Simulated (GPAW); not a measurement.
Crystal: WS.

```
W S
1.0
     3.00789    0.00000    0.00000
     0.00000    3.00789    0.00000
     0.00000    0.00000    3.00789
W S
1 1
Direct
  0.50000 0.50000 0.50000
  0.00000 0.00000 0.00000
```

The cell was built by a generator and needn't be a form met in nature.

- Program: GPAW 26.7.0
- Task: relaxation of cell and atoms
- Functional: PBEsol
- Dispersion: D3(BJ)
- Potentials or basis: PAW data sets generated in the run's folder for this functional
- Cutoff: 600 eV
- Basis: pw
- k mesh: 9 × 9 × 9
- Occupations: fermi-dirac, width 0.05 eV
- Spin: no spin polarisation

At the start: pressure -15.0 GPa; volume 13.61 Å³/atom.

Question: How do energy, volume and symmetry change on relaxing?

Answer: Over 4 steps the energy falls by 37.9 meV/atom and the volume is 12.83 Å³/atom (-5.7 %); space group Pm-3m (No. 221, to 0.05 Å).

The path:
| step | energy change (eV) | largest force (eV/Å) | pressure (GPa) | volume (Å³) |
| --- | --- | --- | --- | --- |
| 1 | 0.0000 | 0.0000 | -14.95 | 27.21 |
| 2 | -0.0535 | 0.0000 | -8.60 | 26.48 |
| 3 | -0.0756 | 0.0000 | 0.77 | 25.58 |
| 4 | -0.0758 | 0.0000 | -0.03 | 25.65 |

Final structure:
```xyz
2
Lattice="2.9493 0.0000 0.0000 0.0000 2.9493 0.0000 0.0000 0.0000 2.9493" Properties=species:S:1:pos:R:3 pbc="T T T"
W     1.4746    1.4746    1.4746
S     0.0000    0.0000    0.0000
```

Caveat: the real-space grid changes only in steps as the cell moves; pairwise dispersion overbinds metals, which lowers pressure and volume.

Cost: the PBEsol+D3(BJ) cell relaxation behind this (2 atoms in its input) took 57 s of wall time on one thread of Arm Neoverse V1. The host was shared, so the time is rough.
